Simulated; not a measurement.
# Tm3ZrO: one candidate of a structure search, part 2 of 2

The task: take a trial cell of Tm3ZrO to zero force and stress.

DFT PBE, scalar-relativistic, plane waves, PAW; 4f electrons in the core of a trivalent norm-conserving potential. The steps go on from the part before.

### Step 4. Spin check on a coarse mesh

Contents of input.yaml:

```yaml
crystal:
  lattice:
    - [5.3895862172, 0.0, 0.0]
    - [0.0, 5.3895862172, 0.0]
    - [0.0, 0.0, 5.3895862172]
  atoms:
    - { symbol: Tm, position: [0.5, 0.0, 0.0] }
    - { symbol: Tm, position: [0.0, 0.5, 0.0] }
    - { symbol: Tm, position: [0.0, 0.0, 0.5] }
    - { symbol: Zr, position: [0.0, 0.0, 0.0], spin: 1.0 }
    - { symbol: O, position: [0.5, 0.5, 0.5] }
basis:
  ecutwfc: 690
kpoints:
  mp_grid: { grid: [4, 4, 4] }
hamiltonian:
  xc: pbe
  pseudopotentials:
    kind: paw
    paw: { Tm: "pseudopotentials/pbe/nc/lanthanide_3plus/Tm.nc.paw" }
scf:
  occupations: { method: gaussian, width: 0.1 }
  lower_state_search: "off"
output:
  forces: true
  stress: true
  eigenvalues: true
  populations: true
magnetization:
  spin_polarized: true
```

Started as:

```
dft run input.yaml --threads 1 --pin off --max-ram 2560MiB --backend cpu --events-out ev --progress --plain --runs-dir out
```

Standard output (excerpt; [...] marks lines left out):

```text
[...]
SCF converged after 18 iterations
Magnetization: 0.0000 μB (25.5000 up, 25.5000 down)
Absolute magnetization: 0.0000 μB (∫|ρ↑−ρ↓|, with the PAW one-centre terms)
Spin contamination: 0.0000 ħ² per cell (⟨S²⟩ above its minimum at these occupations)
[...]
        0.000000      -0.105101       0.000000
        0.000000       0.000000      -0.105101
  P = ⅓ Tr σ = -0.1051 GPa (-1.051 kbar)
--- Band table (eV; the first three rows and the last of 20) ---
[...]
--- Löwdin populations: 5 sites ---
  site symbol       q [e]    m [muB]
     0     Tm     10.5756    -0.0000
     1     Tm     10.5756    -0.0000
     2     Tm     10.5756    -0.0000
     3     Zr     12.3797     0.0000
     4      O      6.6912     0.0000
  spilling = 0.003966 (of n_electrons = 51.000000)
```

It took 52 s on 1 thread of Intel Xeon at 2.50GHz (Skylake/Cascade Lake), shared host; peak memory 0.67 GiB.

Per atom:

```csv
atom,Löwdin electrons
Tm1,10.58
Tm2,10.58
Tm3,10.58
Zr4,12.38
O5,6.69
```

The Löwdin counts miss 0.20 of the 51 electrons, which the atomic orbitals do not span, so they are no charges.

The same cell is solved with trial moments on Zr. The largest site moment that stays is 0.00 μB and the cell's total 0.00 μB. The workflow keeps spin only above 0.25 μB on a site, so the next run goes without spin.

### Step 5. Full relaxation

The end of the coarse run is made exact in the group found at a tolerance of 0.06 Å and reduced to its primitive cell.

Contents of input.yaml:

```yaml
crystal:
  lattice:
    - [5.3895862172, 0.0, 0.0]
    - [0.0, 5.3895862172, 0.0]
    - [0.0, 0.0, 5.3895862172]
  atoms:
    - { symbol: Tm, position: [0.5, 0.0, 0.0] }
    - { symbol: Tm, position: [0.0, 0.5, 0.0] }
    - { symbol: Tm, position: [0.0, 0.0, 0.5] }
    - { symbol: Zr, position: [0.0, 0.0, 0.0] }
    - { symbol: O, position: [0.5, 0.5, 0.5] }
basis:
  ecutwfc: 690
kpoints:
  mp_grid: { grid: [8, 8, 8] }
hamiltonian:
  xc: pbe
  pseudopotentials:
    kind: paw
    paw: { Tm: "pseudopotentials/pbe/nc/lanthanide_3plus/Tm.nc.paw" }
scf:
  occupations: { method: gaussian, width: 0.1 }
output:
  forces: true
  stress: true
  eigenvalues: true
  write_density: true
  write_potential: true
  elf: true
  volumetric_format: npy
relax:
  adjacent_minimum: "off"
  f_tol: 0.01
  max_steps: 80
  cell: { stress_tol: 0.05 }
```

Started as:

```
dft run input.yaml --threads 1 --pin off --max-ram 2560MiB --backend cpu --events-out ev --progress --plain --runs-dir out
```

Standard output:

```text
Warning: RAYON_NUM_THREADS=1 ignored (pool sized by the plan → 1); use --threads N
Tm: read from a norm-conserving record beside PAW files; such a site has no one-centre terms, and under a hybrid no exact exchange with its core (scaled_semilocal), whatever hamiltonian.pseudopotentials.frozen_core_exchange says
[... 10 set-up lines as earlier in the session ...]
Crystal: 5 atoms, lattice volume = 156.555 Å³
Basis set: ecut = 690 eV, 6451 PW (Γ), exchange–correlation on 96×96×96 points (8 copies of the dense FFT grid, shifted against one another)
Bands: 31, of which v1, the nominal top of the filled ones, is band 26 counted from 1 (25 counted from 0)
[... 1 set-up line as earlier in the session ...]
Space group: Pm-3m (ITA 221), of the structure as read, at distance tolerance 5.4e-5 Å
k-points: 35 of 512
[... 6 set-up lines as earlier in the session ...]
Initial density: superposition of atomic densities (chi_scale 0.1, normalization cell, long waves kept (reshape's long-wave potential 0.11 eV rms))
[... 2 set-up lines as earlier in the session ...]
SCF iter   1: F=—  HF=-8528.790688 eV  |F-HF|=—  |Δ(HF+E_count)|=         —  Δρ=2.72e-1  dr2=3.14e2  ethr=3.10e-3  ⟨swp⟩=7.4  Hψ=4750  notcnv=0
preconditioner: auto → Kerker (q_TF=auto, 2.263 Å⁻¹)  [metal: Δε(μ)=0.036 eV  Ē_g=4.938 eV  σ=0.100 eV  W_gap=0.20  n_scr=26 (ndim 8)  ℏωp=12.9 eV  f_vac=0.000  D(μ)=4.67/eV (n_scr^D=26)]
SCF iter   2: F=—  HF=-8501.634537 eV  |F-HF|=—  |Δ(HF+E_count)|=    2.72e1  Δρ=2.03e-1  dr2=5.79e1  ethr=3.10e-3  ⟨swp⟩=9.3  Hψ=7700  notcnv=0  defer=32
SCF iter   3: F=—  HF=-8488.580406 eV  |F-HF|=—  |Δ(HF+E_count)|=    1.31e1  Δρ=5.50e-2  dr2=6.36e0  ethr=3.10e-3  ⟨swp⟩=4.9  Hψ=2782  notcnv=0  defer=37
SCF iter   4: F=—  HF=-8489.590951 eV  |F-HF|=—  |Δ(HF+E_count)|=    1.01e0  Δρ=1.24e-1  dr2=4.75e1  ethr=3.10e-3  ⟨swp⟩=6.6  Hψ=2676  notcnv=0  defer=43  recentre
SCF iter   5: F=—  HF=-8487.780274 eV  |F-HF|=—  |Δ(HF+E_count)|=    1.81e0  Δρ=3.71e-2  dr2=3.01e0  ethr=3.10e-3  ⟨swp⟩=6.4  Hψ=3531  notcnv=0  defer=3
SCF iter   6: F=—  HF=-8487.501695 eV  |F-HF|=—  |Δ(HF+E_count)|=   2.79e-1  Δρ=1.11e-2  dr2=3.31e-1  ethr=3.10e-3  ⟨swp⟩=2.1  Hψ=1656  notcnv=0  defer=11
SCF iter   7: F=—  HF=-8487.487920 eV  |F-HF|=—  |Δ(HF+E_count)|=   1.38e-2  Δρ=5.57e-3  dr2=8.87e-2  ethr=6.49e-4  ⟨swp⟩=1.2  Hψ=1154  notcnv=0  defer=24
SCF iter   8: F=—  HF=-8487.485230 eV  |F-HF|=—  |Δ(HF+E_count)|=   2.69e-3  Δρ=1.78e-3  dr2=5.38e-3  ethr=1.74e-4  ⟨swp⟩=2.2  Hψ=1246  notcnv=0  defer=23
SCF iter   9: F=—  HF=-8487.485338 eV  |F-HF|=—  |Δ(HF+E_count)|=   1.08e-4  Δρ=1.10e-3  dr2=3.58e-3  ethr=1.05e-5  ⟨swp⟩=2.1  Hψ=1408  notcnv=0  defer=23
SCF iter  10: F=—  HF=-8487.485210 eV  |F-HF|=—  |Δ(HF+E_count)|=   1.28e-4  Δρ=6.93e-4  dr2=1.53e-3  ethr=7.01e-6  ⟨swp⟩=1.0  Hψ=1066  notcnv=0  defer=22
SCF iter  11: F=—  HF=-8487.485144 eV  |F-HF|=—  |Δ(HF+E_count)|=   6.61e-5  Δρ=3.28e-4  dr2=3.72e-4  ethr=3.01e-6  ⟨swp⟩=1.1  Hψ=1052  notcnv=0  defer=22
SCF iter  12: F=—  HF=-8487.485118 eV  |F-HF|=—  |Δ(HF+E_count)|=   2.64e-5  Δρ=2.46e-5  dr2=2.07e-6  ethr=7.30e-7  ⟨swp⟩=2.0  Hψ=1166  notcnv=0  defer=22
SCF iter  13: F=—  HF=-8487.485344 eV  |F-HF|=—  |Δ(HF+E_count)|=   2.26e-4  Δρ=5.73e-6  dr2=6.70e-8  ethr=1.96e-10  ⟨swp⟩=19.3  Hψ=11955  notcnv=0
SCF iter  14: F=-8487.485344 eV  HF=-8487.485344 eV  |F-HF|=5.83e-9  |Δ(HF+E_count)|=   5.13e-9  Δρ=1.64e-6  dr2=9.50e-9  ethr=1.31e-10  ⟨swp⟩=6.7  Hψ=6501  notcnv=0
SCF 1 converged in 14 iterations: F = -8487.485344 eV  dr2 = 9.50e-9
relax step   1: F+E_penalty+E_count = -8487.48534361 eV  Δ(F+E_penalty+E_count) = +0.000e0 eV  max|allowed force component| = 7.037e-29 eV/Å  Δτ_max = 0.0000 Å  P = -0.330 GPa  Ω = 156.555 Å³  (14 SCF iters, dr2 threshold 1.00e-7 eV, accepted)
Crystal: 5 atoms, lattice volume = 154.947 Å³
Basis set: ecut = 690 eV, 6403 PW (Γ), exchange–correlation on 96×96×96 points (8 copies of the dense FFT grid, shifted against one another)
[... 2 set-up lines as earlier in the session ...]
iter 1 solved again at ethr=1.69e-4 eV; its pass at ethr=3.10e-3 eV (dr2=8.59e-2 eV) is discarded
SCF iter   1: F=—  HF=-8487.495177 eV  |F-HF|=—  |Δ(HF+E_count)|=         —  Δρ=4.93e-3  dr2=8.53e-2  ethr=1.69e-4  ⟨swp⟩=1.0  Hψ=4843  notcnv=0
preconditioner: auto → Kerker (q_TF=auto, 2.267 Å⁻¹)  [metal: Δε(μ)=0.041 eV  Ē_g=2.390 eV  σ=0.100 eV  W_gap=0.23  n_scr=26 (ndim 8)  ℏωp=12.3 eV  f_vac=0.000  D(μ)=3.65/eV (n_scr^D=26)]
SCF iter   2: F=—  HF=-8487.490080 eV  |F-HF|=—  |Δ(HF+E_count)|=   5.10e-3  Δρ=1.90e-3  dr2=1.67e-2  ethr=1.67e-4  ⟨swp⟩=1.0  Hψ=1085  notcnv=0
SCF iter   3: F=—  HF=-8487.488625 eV  |F-HF|=—  |Δ(HF+E_count)|=   1.45e-3  Δρ=2.55e-4  dr2=2.32e-4  ethr=3.28e-5  ⟨swp⟩=1.7  Hψ=1145  notcnv=0
SCF iter   4: F=—  HF=-8487.488855 eV  |F-HF|=—  |Δ(HF+E_count)|=   2.29e-4  Δρ=1.24e-4  dr2=4.02e-5  ethr=4.55e-7  ⟨swp⟩=2.1  Hψ=1376  notcnv=0
SCF iter   5: F=—  HF=-8487.488853 eV  |F-HF|=—  |Δ(HF+E_count)|=   1.75e-6  Δρ=3.03e-5  dr2=2.80e-6  ethr=7.88e-8  ⟨swp⟩=2.0  Hψ=1396  notcnv=0
SCF iter   6: F=-8487.488853 eV  HF=-8487.488853 eV  |F-HF|=1.05e-8  |Δ(HF+E_count)|=   5.98e-7  Δρ=6.51e-6  dr2=1.30e-7  ethr=5.34e-10  ⟨swp⟩=12.5  Hψ=8670  notcnv=0
SCF 2 converged in 6 iterations: F = -8487.488853 eV  dr2 = 1.30e-7
relax step   2: F+E_penalty+E_count = -8487.48885344 eV  Δ(F+E_penalty+E_count) = -3.510e-3 eV  max|allowed force component| = 3.129e-30 eV/Å  Δτ_max = 0.0000 Å  P = +0.013 GPa  Ω = 154.947 Å³  energy of the carried Pulay correction = +1.904e-3 eV  (6 SCF iters, dr2 threshold 2.72e-7 eV, accepted)
Initial wavefunctions: pseudopotential atomic-orbital guess (no wavefunctions were taken with the density)
iter 1 solved again at ethr=1.56e-6 eV; its pass at ethr=3.10e-3 eV (dr2=7.95e-4 eV) is discarded
SCF iter   1: F=—  HF=-8487.487031 eV  |F-HF|=—  |Δ(HF+E_count)|=         —  Δρ=3.71e-5  dr2=2.84e-7  ethr=1.56e-6  ⟨swp⟩=3.1  Hψ=7321  notcnv=0
eigensolver tolerance schedule: the retry pair's looser diagonalisation over-reported the residual by 2795.95 of it (diagonalisation noise at an unbounded share of the residual, at the tolerance the schedule requests for it); recorded, not acted on — ethr = c·dr2/N_el stays at c = 1.0e-1
preconditioner: auto → Kerker (q_TF=auto, 2.267 Å⁻¹)  [metal: Δε(μ)=0.017 eV  Ē_g=2.403 eV  σ=0.100 eV  W_gap=0.10  n_scr=26 (ndim 8)  ℏωp=12.3 eV  f_vac=0.000  D(μ)=3.90/eV (n_scr^D=26)]
SCF iter   2: F=—  HF=-8487.487064 eV  |F-HF|=—  |Δ(HF+E_count)|=   3.26e-5  Δρ=1.93e-5  dr2=7.45e-8  ethr=5.58e-10  ⟨swp⟩=3.0  Hψ=2152  notcnv=0
SCF iter   3: F=—  HF=-8487.487064 eV  |F-HF|=—  |Δ(HF+E_count)|=   1.86e-7  Δρ=2.75e-6  dr2=1.51e-8  ethr=1.46e-10  ⟨swp⟩=3.0  Hψ=1995  notcnv=0
SCF iter   4: F=—  HF=-8487.487064 eV  |F-HF|=—  |Δ(HF+E_count)|=   4.30e-9  Δρ=1.09e-6  dr2=2.98e-9  ethr=2.96e-11  ⟨swp⟩=1.5  Hψ=1128  notcnv=0
SCF iter   5: F=—  HF=-8487.487064 eV  |F-HF|=—  |Δ(HF+E_count)|=   2.05e-9  Δρ=3.52e-7  dr2=2.98e-10  ethr=5.83e-12  ⟨swp⟩=2.0  Hψ=1367  notcnv=0
SCF iter   6: F=-8487.487064 eV  HF=-8487.487064 eV  |F-HF|=2.73e-11  |Δ(HF+E_count)|=  2.55e-11  Δρ=1.24e-7  dr2=4.52e-11  ethr=1.00e-12  ⟨swp⟩=5.5  Hψ=5216  notcnv=0
SCF 3 converged in 6 iterations: F = -8487.487064 eV  dr2 = 4.52e-11
relax step   3: F+E_penalty+E_count = -8487.48706391 eV  Δ(F+E_penalty+E_count) = +1.790e-3 eV  max|allowed force component| = 2.800e-30 eV/Å  Δτ_max = 0.0000 Å  P = -0.006 GPa  Ω = 154.947 Å³  stress off target by 6.42e-3 GPa  SCF on the basis re-selected at this cell (its energy is not comparable with the rows above)  (6 SCF iters)
basis re-selected at this cell: Δ(F+E_penalty+E_count) = +1.790e-3 eV, ΔP = -0.019 GPa vs the last step (what re-selecting the basis moved, of the pressure what is left beyond the Pulay correction that the steps carried, after the strain that the cell walked since its last selection, with what the two solves' SCF thresholds leave and, on support functions, any second-order correction that the steps lacked; it is no measure of the basis error at this ecutwfc). This SCF's stress stands 6.42e-3 GPa from its target on what of the cell is left free (relax.cell.stress_tol is 5.00e-2 GPa) and its largest allowed force component is 2.80e-30 eV/Å (relax.f_tol is 1.00e-2 eV/Å): within both
SCF converged after 6 iterations
Free energy (F): -8487.487064 eV
Harris-Foulkes:  -8487.487064 eV  (|F-HF|=2.73e-11)
Internal energy: -8487.467570 eV  (E = F + TS)
E sigma→0 (E₀):  -8487.477317 eV
Entropy (-TS):   -0.019494 eV (-3.899 meV/atom)
Fermi energy:    7.065861 eV
--- Per-component energies (eV) ---
  E_band       = -719.476758
  E_kinetic    = 1441.225427
  E_local      = -3819.214477  (includes V_loc(G=0)·N_el)
  E_nonlocal   = 79.894367
  E_hartree    = 1303.860940
  E_xc         = -1183.240215
  E_vxc        = -913.085606  (∫ρ·V_xc dr)
  E_paw        = -3112.012578  (= ΣΔE_a)
  E_vpaw       = -116.018558  (= ΣTr[D̂ρ^β])
  E_aug_tail   = 0.000250  (compensation charges beyond the density's cutoff)
  E_ewald      = -3197.981284
  E_smearing   = -0.019494  (= −TS)
  E_closure    = 0.000000  (closes the sum)
  Σ components = -8487.487064   (vs F -8487.487064, Δ=0.00e0)
--- Forces (eV/Å), atoms counted from 1 ---
  atom   1  Tm     0.00000000    -0.00000000     0.00000000
  atom   2  Tm     0.00000000     0.00000000     0.00000000
  atom   3  Tm     0.00000000    -0.00000000    -0.00000000
  atom   4  Zr    -0.00000000     0.00000000     0.00000000
  atom   5  O      0.00000000     0.00000000    -0.00000000
  max |Σ_I F_I| component: 1.23e-29 eV/Å
--- Stress (GPa, compression-positive) ---
       -0.006415       0.000000      -0.000000
        0.000000      -0.006415       0.000000
       -0.000000       0.000000      -0.006415
  P = ⅓ Tr σ = -0.0064 GPa (-0.064 kbar)
--- Band table (eV; the first three rows and the last of 35) ---
  k-point 0: bands = ["-45.8648", "-45.8442", "-45.8442", "-40.1962", "-19.7734", "-19.7734", "-19.7734", "-18.6339", "-18.6339", "-18.6339", "-18.6279", "-18.6279", "-18.6279", "-17.3463", "-17.3463", "-17.3463", "-8.2159", "3.1828", "5.2464", "5.2464", "5.2464", "5.7680", "5.7680", "6.0897", "6.0897", "6.0897", "7.3066", "7.5975", "7.5975", "10.1160", "10.1160"]
  k-point 1: bands = ["-45.8640", "-45.8447", "-45.8442", "-40.1973", "-19.7711", "-19.7711", "-19.6956", "-18.6352", "-18.6352", "-18.6343", "-18.6289", "-18.6289", "-18.6284", "-17.4489", "-17.3473", "-17.3473", "-8.2152", "3.2741", "5.2601", "5.3175", "5.3175", "5.7717", "5.8001", "6.1120", "6.1120", "6.1476", "7.3647", "7.6654", "7.7004", "9.8527", "9.8527"]
  k-point 2: bands = ["-45.8619", "-45.8461", "-45.8442", "-40.1999", "-19.7654", "-19.7654", "-19.4721", "-18.6396", "-18.6396", "-18.6347", "-18.6311", "-18.6302", "-18.6302", "-17.7304", "-17.3495", "-17.3495", "-8.2136", "3.4914", "5.2940", "5.4792", "5.4792", "5.7546", "5.8763", "6.2166", "6.2166", "6.2812", "7.6176", "7.8729", "7.9320", "9.2522", "9.2522"]
  k-point 34: bands = ["-45.8490", "-45.8490", "-45.8490", "-40.2181", "-18.7665", "-18.7161", "-18.7161", "-18.7161", "-18.6626", "-18.6626", "-18.5798", "-18.5798", "-18.5798", "-18.5709", "-18.5709", "-18.5709", "-8.2094", "5.7372", "5.7372", "5.7372", "6.0110", "6.0110", "6.0110", "7.8084", "7.8170", "7.8170", "7.8170", "7.9811", "8.7718", "8.7718", "8.7718"]
--- Relaxed structure (2 steps of the walk, 2 accepted, 1 SCFs on fresh bases) ---
  F+E_penalty+E_count = -8487.48706391 eV   max|allowed force component| = 2.800e-30 eV/Å   (the final SCF, on the basis selected at the relaxed cell)
  cell:  # Å, volume = 154.9475 Å³
    - [5.37107860892904, 1.966053484895303e-34, -3.209883240645393e-35]
    - [-6.018531076210112e-35, 5.37107860892904, 0.0]
    - [9.629649721936178e-35, 0.0, 5.37107860892904]
  atoms:
    - { symbol: Tm, position: [0.5, -5.657928003603482e-36, -3.275642528402016e-36] }
    - { symbol: Tm, position: [-1.0422498954006416e-35, 0.5, 1.1911427376007332e-36] }
    - { symbol: Tm, position: [-4.317892423802657e-35, 1.0720284638406597e-35, 0.5] }
    - { symbol: Zr, position: [-1.0720284638406597e-34, 1.2209213060407514e-35, -2.9778568440018318e-37] }
    - { symbol: O, position: [0.5, 0.5, 0.5] }
```

Run time: 3 min. Hardware: 1 thread of Intel Xeon at 2.50GHz (Skylake/Cascade Lake), shared host; peak memory 0.65 GiB.

Step by step:

| step | E - E(step 1) (eV/cell) | largest force component (eV/Å) | pressure (GPa) | volume (Å³) |
| --- | --- | --- | --- | --- |
| 1 | 0.0000 | 0.0000 | -0.33 | 156.55 |
| 2 | -0.0035 | 0.0000 | 0.01 | 154.95 |
| 3 | -0.0017 | 0.0000 | -0.01 | 154.95 |

Step 1 is the start. Step 3 repeats the geometry before it on a plane-wave basis chosen anew for that cell, so its energy need not be comparable with the rows above.

|  | before | after | change |
| --- | --- | --- | --- |
| a (Å) | 5.390 | 5.371 | -0.3 % |
| b (Å) | 5.390 | 5.371 | -0.3 % |
| c (Å) | 5.390 | 5.371 | -0.3 % |
| volume (Å³/atom) | 31.31 | 30.99 | -1.0 % |
| shortest distance (Å) | 2.695 | 2.686 | -0.3 % |
| space group (0.01 Å) | Pm-3m | Pm-3m | same |

The run keeps the 48 symmetry operations of the start, so it could not have lowered the symmetry.

Density in a lattice plane of the grid's cell (edges 5.37 and 5.37 Å, at 0.000 of the third edge), which holds Tm and Zr.

Values in e/Å³, 12 rows by 12 columns:
```
3.85 2.82 0.72 0.28 0.61 2.65 3.27 2.65 0.61 0.28 0.72 2.82
1.14 0.72 0.29 0.19 0.23 0.56 0.92 0.56 0.23 0.19 0.29 0.72
0.33 0.28 0.19 0.14 0.10 0.09 0.09 0.09 0.10 0.14 0.19 0.28
0.96 0.61 0.23 0.10 0.06 0.04 0.03 0.04 0.06 0.10 0.23 0.61
3.15 2.65 0.56 0.09 0.04 0.03 0.02 0.03 0.04 0.09 0.56 2.65
1.44 3.27 0.92 0.09 0.03 0.02 0.02 0.02 0.03 0.09 0.92 3.27
3.15 2.65 0.56 0.09 0.04 0.03 0.02 0.03 0.04 0.09 0.56 2.65
0.96 0.61 0.23 0.10 0.06 0.04 0.03 0.04 0.06 0.10 0.23 0.61
0.33 0.28 0.19 0.14 0.10 0.09 0.09 0.09 0.10 0.14 0.19 0.28
1.14 0.72 0.29 0.19 0.23 0.56 0.92 0.56 0.23 0.19 0.29 0.72
3.85 2.82 0.72 0.28 0.61 2.65 3.27 2.65 0.61 0.28 0.72 2.82
2.77 3.85 1.14 0.33 0.96 3.15 1.44 3.15 0.96 0.33 1.14 3.85
```
Columns run along the first of these edges and rows up along the second, over one cell in 12 and 12 even steps from the bottom left corner. Atoms in the plane (fractional): Tm at (0.50, 1.00), Tm at (1.00, 0.50), Zr at (1.00, 1.00).

ELF in the same plane.

Ten even steps from '0' (0.00) to '9' (0.84):
```
368852225996469952225886
888642224799999742224688
775323332478987423332357
332234542123332124543223
122345664100000146654322
322234565210001256543222
776422344311011344322467
999741112211111221114799
369962001111111110026996
038972000111111100027983
369962001111111110026996
999741112211111221114799
776422344311011344322467
322234565210001256543222
122345664100000146654322
332234542123332124543223
775323332478987423332357
888642224799999742224688
368852225996469952225886
027852126972027962125872
```
Columns run along the first of these edges and rows up along the second, over one cell in 24 and 20 even steps from the bottom left corner. Atoms in the plane (fractional): Tm at (0.50, 1.00), Tm at (1.00, 0.50), Zr at (1.00, 1.00).

Both are smooth fields of the valence electrons: close to the nuclei they are not physical.

Maxima of ELF outside the ion cores: 0.83 in the shell around O, 0.6 Å from O; 0.58 between the atoms, 1.9 Å from Tm.

### Step 6. Changed: ecutrho_ratio 4, n_extra_bands 4

Contents of input.yaml:

```yaml
crystal:
  lattice:
    - [5.3710786089, 0.0, 0.0]
    - [0.0, 5.3710786089, 0.0]
    - [0.0, 0.0, 5.3710786089]
  atoms:
    - { symbol: Tm, position: [0.5, 0.0, 0.0] }
    - { symbol: Tm, position: [0.0, 0.5, 0.0] }
    - { symbol: Tm, position: [0.0, 0.0, 0.5] }
    - { symbol: Zr, position: [0.0, 0.0, 0.0] }
    - { symbol: O, position: [0.5, 0.5, 0.5] }
basis:
  ecutwfc: 690
  ecutrho_ratio: 4
kpoints:
  mp_grid: { grid: [8, 8, 8] }
hamiltonian:
  xc: pbe
  pseudopotentials:
    kind: paw
    paw: { Tm: "pseudopotentials/pbe/nc/lanthanide_3plus/Tm.nc.paw" }
scf:
  occupations: { method: gaussian, width: 0.1 }
  n_extra_bands: 4
output:
  forces: true
  eigenvalues: true
  stress: true
```

Started as:

```
dft run input.yaml --threads 1 --pin off --max-ram 2560MiB --backend cpu --events-out ev --progress --plain --runs-dir out
```

Standard output (excerpt; [...] marks lines left out):

```text
Warning: RAYON_NUM_THREADS=1 ignored (pool sized by the plan → 1); use --threads N
Tm: read from a norm-conserving record beside PAW files; such a site has no one-centre terms, and under a hybrid no exact exchange with its core (scaled_semilocal), whatever hamiltonian.pseudopotentials.frozen_core_exchange says
scf.n_extra_bands = 4 over 26 filled bands (N_el = 51.0): the run solves 30 bands
[...]
[... 1 set-up line as earlier in the session ...]
[...]
  atom   2  Tm     0.00000000     0.00000000     0.00000000
  atom   3  Tm     0.00000000     0.00000000    -0.00000000
  atom   4  Zr    -0.00000000     0.00000000     0.00000000
  atom   5  O      0.00000000    -0.00000000     0.00000000
[...]
--- Stress (GPa, compression-positive) ---
       -0.006364      -0.000000       0.000000
       -0.000000      -0.006364       0.000000
        0.000000       0.000000      -0.006364
  P = ⅓ Tr σ = -0.0064 GPa (-0.064 kbar)
--- Band table (eV; the first three rows and the last of 35) ---
[...]
```

Run time: 70 s. Hardware: 1 thread of Intel Xeon at 2.50GHz (Skylake/Cascade Lake), shared host; peak memory 0.62 GiB.

| run | ending | energy change | pressure (GPa) | gap (eV) | force (eV/Å) | cycles | time |
| --- | --- | --- | --- | --- | --- | --- | --- |
| step 5 | converged | 0 | 0.0 | 0.00 | 0.00 | - | 3 min |
| variant | converged | 0.0 meV/atom | 0.0 | 0.00 | 0.00 | 14 | 70 s |

The changed band count doesn't alter the result here (within 0.5 meV/atom).

### Step 7. What came out

What follows sums up all 2 parts. Changes of volume or cell count from the first structure of part 1.

| quantity | value |
| --- | --- |
| symmetry at the end (tolerance 0.05 Å) | space group Pm-3m (No. 221) |
| conventional cell | a = 5.371 Å, b = 5.371 Å, c = 5.371 Å, α = 90.00°, β = 90.00°, γ = 90.00° |
| volume | 30.99 Å³/atom |
| energy over the elements (uncorrected; H, N, O, F and Cl as molecules) | +0.98 eV/atom |
| gap on the mesh | none (metal) |

**Reading.** The space group Pm-3m (No. 221) is kept, and the volume per atom grows by 81.1 % from the first guess. With a positive formation energy it can't be a ground state. No finished test with a distortion of lower symmetry is shown, so the end may be a saddle point. The runs treat Tm without spin-orbit coupling. A spin-polarised run here lost its starting moments, which speaks against magnetism, though one start doesn't rule it out. The lanthanide's 4f electrons sit in the core of its potential, so it is trivalent by construction and shows no f bands or moments. Other magnetic orders were not searched.

